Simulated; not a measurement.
**Monolayer of HfS2, 48 atoms**

Aim: the perfect cell at several levels of theory (PBEsol, HSE06 and r²SCAN), as the reference that defects and stacks are counted from.

All numbers are computed with an electronic-structure code (PAW, plane waves).

## 1. Starting point

48 atoms (16 Hf, 32 S); a = 14.389 Å, b = 14.389 Å, c = 18.000 Å, α = 90.00°, β = 90.00°, γ = 120.00°.

Plan of the steps: (2) PBEsol single point at the Γ point alone, on 1 × NVIDIA GB300 with 8 threads of Arm Neoverse-V2; (3) HSE06 single point at the Γ point alone, on 1 × NVIDIA GB300 with 8 threads of Arm Neoverse-V2; (4) r²SCAN single point at the Γ point alone, on 1 × NVIDIA GB300 with 8 threads of Arm Neoverse-V2.

## 2. PBEsol on the given atoms

in.yaml reads:

```yaml
crystal:
  lattice:
    - [14.388609, 0.000000, 0.000000]
    - [-7.194304, 12.460901, 0.000000]
    - [0.000000, 0.000000, 18.000000]
  atoms:
    - { symbol: Hf, position: [0.000000, 0.000000, 0.500000] }
    - { symbol: Hf, position: [0.000000, 0.250000, 0.500000] }
    - { symbol: Hf, position: [0.000000, 0.500000, 0.500000] }
    - { symbol: Hf, position: [0.000000, 0.750000, 0.500000] }
    - { symbol: Hf, position: [0.250000, 0.000000, 0.500000] }
    - { symbol: Hf, position: [0.250000, 0.250000, 0.500000] }
    - { symbol: Hf, position: [0.250000, 0.500000, 0.500000] }
    - { symbol: Hf, position: [0.250000, 0.750000, 0.500000] }
    - { symbol: Hf, position: [0.500000, 0.000000, 0.500000] }
    - { symbol: Hf, position: [0.500000, 0.250000, 0.500000] }
    - { symbol: Hf, position: [0.500000, 0.500000, 0.500000] }
    - { symbol: Hf, position: [0.500000, 0.750000, 0.500000] }
    - { symbol: Hf, position: [0.750000, 0.000000, 0.500000] }
    - { symbol: Hf, position: [0.750000, 0.250000, 0.500000] }
    - { symbol: Hf, position: [0.750000, 0.500000, 0.500000] }
    - { symbol: Hf, position: [0.750000, 0.750000, 0.500000] }
    - { symbol: S, position: [0.083333, 0.166667, 0.580315] }
    - { symbol: S, position: [0.083333, 0.416667, 0.580315] }
    - { symbol: S, position: [0.083333, 0.666667, 0.580315] }
    - { symbol: S, position: [0.083333, 0.916667, 0.580315] }
    - { symbol: S, position: [0.333333, 0.166667, 0.580315] }
    - { symbol: S, position: [0.333333, 0.416667, 0.580315] }
    - { symbol: S, position: [0.333333, 0.666667, 0.580315] }
    - { symbol: S, position: [0.333333, 0.916667, 0.580315] }
    - { symbol: S, position: [0.583333, 0.166667, 0.580315] }
    - { symbol: S, position: [0.583333, 0.416667, 0.580315] }
    - { symbol: S, position: [0.583333, 0.666667, 0.580315] }
    - { symbol: S, position: [0.583333, 0.916667, 0.580315] }
    - { symbol: S, position: [0.833333, 0.166667, 0.580315] }
    - { symbol: S, position: [0.833333, 0.416667, 0.580315] }
    - { symbol: S, position: [0.833333, 0.666667, 0.580315] }
    - { symbol: S, position: [0.833333, 0.916667, 0.580315] }
    - { symbol: S, position: [0.166667, 0.083333, 0.419685] }
    - { symbol: S, position: [0.166667, 0.333333, 0.419685] }
    - { symbol: S, position: [0.166667, 0.583333, 0.419685] }
    - { symbol: S, position: [0.166667, 0.833333, 0.419685] }
    - { symbol: S, position: [0.416667, 0.083333, 0.419685] }
    - { symbol: S, position: [0.416667, 0.333333, 0.419685] }
    - { symbol: S, position: [0.416667, 0.583333, 0.419685] }
    - { symbol: S, position: [0.416667, 0.833333, 0.419685] }
    - { symbol: S, position: [0.666667, 0.083333, 0.419685] }
    - { symbol: S, position: [0.666667, 0.333333, 0.419685] }
    - { symbol: S, position: [0.666667, 0.583333, 0.419685] }
    - { symbol: S, position: [0.666667, 0.833333, 0.419685] }
    - { symbol: S, position: [0.916667, 0.083333, 0.419685] }
    - { symbol: S, position: [0.916667, 0.333333, 0.419685] }
    - { symbol: S, position: [0.916667, 0.583333, 0.419685] }
    - { symbol: S, position: [0.916667, 0.833333, 0.419685] }
kpoints:
  mp_grid: { grid: [1, 1, 1] }
hamiltonian:
  xc: pbesol
scf:
  occupations: { method: fermi_dirac, width: 0.01 }
output:
  forces: true
  eigenvalues: true
  stress: true
  populations: true
  eigenstates: { kpoints: [[0, 0, 0]], e_range: [-6.0, 6.0], localisation: true }
```

The log of this run was not kept. Its report gave:

```tsv
item	value
plane waves	63133
k points	1
bands	365
electrons	608
SCF iterations	8
free energy (eV)	-277959.1827
E at zero smearing (eV)	-277959.1827
Fermi energy (eV)	-0.699
largest force (eV/Å)	0.025 on atom 17
pressure (GPa)	0.16
```

Run time: 5.2 s. Hardware: 1 × NVIDIA GB300 with 8 threads of Arm Neoverse-V2, shared host; peak host memory 3.1 GiB.

Spacing of the frontier levels at the Γ point alone: 1.06 eV (-1.230 to -0.165 eV).

Frontier states and how far they spread:

```tsv
level (eV)	spin	filling	atoms sharing it	main element	its share	largest atom
0.00	both	2.00	36.0	S	0.94	–
0.00	both	2.00	36.0	S	0.94	–
1.06	both	0.00	39.0	Hf	0.56	–
1.06	both	0.00	39.1	Hf	0.56	–
1.06	both	0.00	39.1	Hf	0.56	–
1.49	both	0.00	25.0	Hf	0.62	–
1.49	both	0.00	30.4	Hf	0.62	–
1.49	both	0.00	31.2	Hf	0.62	–
```

Planar mean of the electrostatic potential energy along c, from the vacuum level:

(z (Å), v (eV)): (0.00, 0.00), (0.29, 0.00), (0.58, 0.00), (0.86, 0.00), (1.15, 0.00), (1.58, 0.00), (1.87, 0.00), (2.16, 0.00), (2.45, 0.00), (2.74, 0.00), (3.02, 0.00), (3.31, 0.00), (3.60, 0.00), (3.89, 0.00), (4.18, 0.00), (4.61, 0.00), (4.90, -0.01), (5.18, -0.02), (5.47, -0.05), (5.76, -0.13), (6.05, -0.33), (6.34, -0.85), (6.62, -2.14), (6.91, -5.40), (7.20, -9.21), (7.63, -11.68), (7.92, -12.34), (8.21, -12.46), (8.50, -14.17), (8.78, -15.98), (9.07, -16.34), (9.36, -15.25), (9.65, -13.08), (9.94, -12.35), (10.22, -12.10), (10.66, -10.35), (10.94, -7.50), (11.23, -3.46), (11.52, -1.35), (11.81, -0.53), (12.10, -0.21), (12.38, -0.08), (12.67, -0.03), (12.96, -0.01), (13.25, -0.01), (13.68, 0.00), (13.97, 0.00), (14.26, 0.00), (14.54, 0.00), (14.83, 0.00), (15.12, 0.00), (15.41, 0.00), (15.70, 0.00), (15.98, 0.00), (16.27, 0.00), (16.70, 0.00), (16.99, 0.00), (17.28, 0.00), (17.57, 0.00), (17.86, 0.00)

The top filled level lies 6.27 eV and the lowest empty level 5.21 eV below the vacuum level.

## 3. Single point with HSE06

Changes to in.yaml since step 2:

```diff
@@ -57,3 +57,3 @@
 hamiltonian:
-  xc: pbesol
+  xc: hse06
 scf:
@@ -63,3 +63,2 @@
   eigenvalues: true
-  stress: true
   populations: true
```

The log of this run was not kept. Its report gave:

```tsv
item	value
plane waves	63133
k points	1
bands	365
electrons	608
SCF iterations	22
outer exchange loops	3
free energy (eV)	-280508.8764
E at zero smearing (eV)	-280508.8764
Fermi energy (eV)	-0.841
largest force (eV/Å)	0.125 on atom 17
```

It took 68 s on 1 × NVIDIA GB300 with 8 threads of Arm Neoverse-V2, shared host; peak host memory 7.3 GiB.

Spacing of the frontier levels at the Γ point alone: 2.02 eV (-1.849 to 0.171 eV).

The states next to the gap (eigenstates.tsv), from the top filled level:

```tsv
level (eV)	spin	filling	atoms sharing it	main element	its share	largest atom
0.00	both	2.00	36.1	S	0.94	–
0.00	both	2.00	36.1	S	0.94	–
2.02	both	0.00	37.9	Hf	0.56	–
2.02	both	0.00	37.9	Hf	0.56	–
2.02	both	0.00	38.7	Hf	0.56	–
2.51	both	0.00	24.4	Hf	0.62	–
2.51	both	0.00	28.8	Hf	0.62	–
2.51	both	0.00	30.7	Hf	0.62	–
```

The top filled level lies 6.94 eV and the lowest empty level 4.92 eV below the vacuum level.

## 4. r²SCAN single point

Changes to in.yaml since step 3:

```diff
@@ -57,3 +57,3 @@
 hamiltonian:
-  xc: hse06
+  xc: r2scan
 scf:
```

Only the run's report was kept, not its log:

```tsv
item	value
plane waves	81863
k points	1
bands	365
electrons	608
SCF iterations	8
free energy (eV)	-280799.5249
E at zero smearing (eV)	-280799.5249
Fermi energy (eV)	-0.768
largest force (eV/Å)	0.099 on atom 17
```

It took 9.9 s on 1 × NVIDIA GB300 with 8 threads of Arm Neoverse-V2, shared host; peak host memory 6.9 GiB.

Top filled level -1.519 eV, lowest empty level -0.014 eV: 1.51 eV apart at the Γ point alone.

Frontier states and how far they spread:

```tsv
level (eV)	spin	filling	atoms sharing it	main element	its share	largest atom
0.00	both	2.00	36.1	S	0.94	–
0.00	both	2.00	36.1	S	0.94	–
1.51	both	0.00	37.0	Hf	0.57	–
1.51	both	0.00	37.3	Hf	0.57	–
1.51	both	0.00	37.3	Hf	0.57	–
1.96	both	0.00	25.1	Hf	0.63	–
1.96	both	0.00	25.3	Hf	0.63	–
1.96	both	0.00	33.5	Hf	0.63	–
```

The top filled level lies 6.60 eV and the lowest empty level 5.10 eV below the vacuum level.

## 5. Summary of results

```
 level         time  top filled to lowest empty (eV)  top filled below vacuum (eV)  energy (eV/atom)  pressure (GPa)
PBEsol  5.2 s (GPU)                             1.06                          6.27        -5790.8163            0.16
 HSE06   68 s (GPU)                             2.02                          6.94        -5843.9349               -
r²SCAN  9.9 s (GPU)                             1.51                          6.60        -5849.9901               -
```

At the same k points, PBEsol gives a spacing 0.95 eV smaller and r²SCAN gives a spacing 0.51 eV smaller than the 2.02 eV of HSE06. Exact exchange costs time: HSE06 ran about 13 times as long as PBEsol on the same kind of device. With one k point the spacing samples only the states that fold onto it, so it can exceed the gap over the zone.
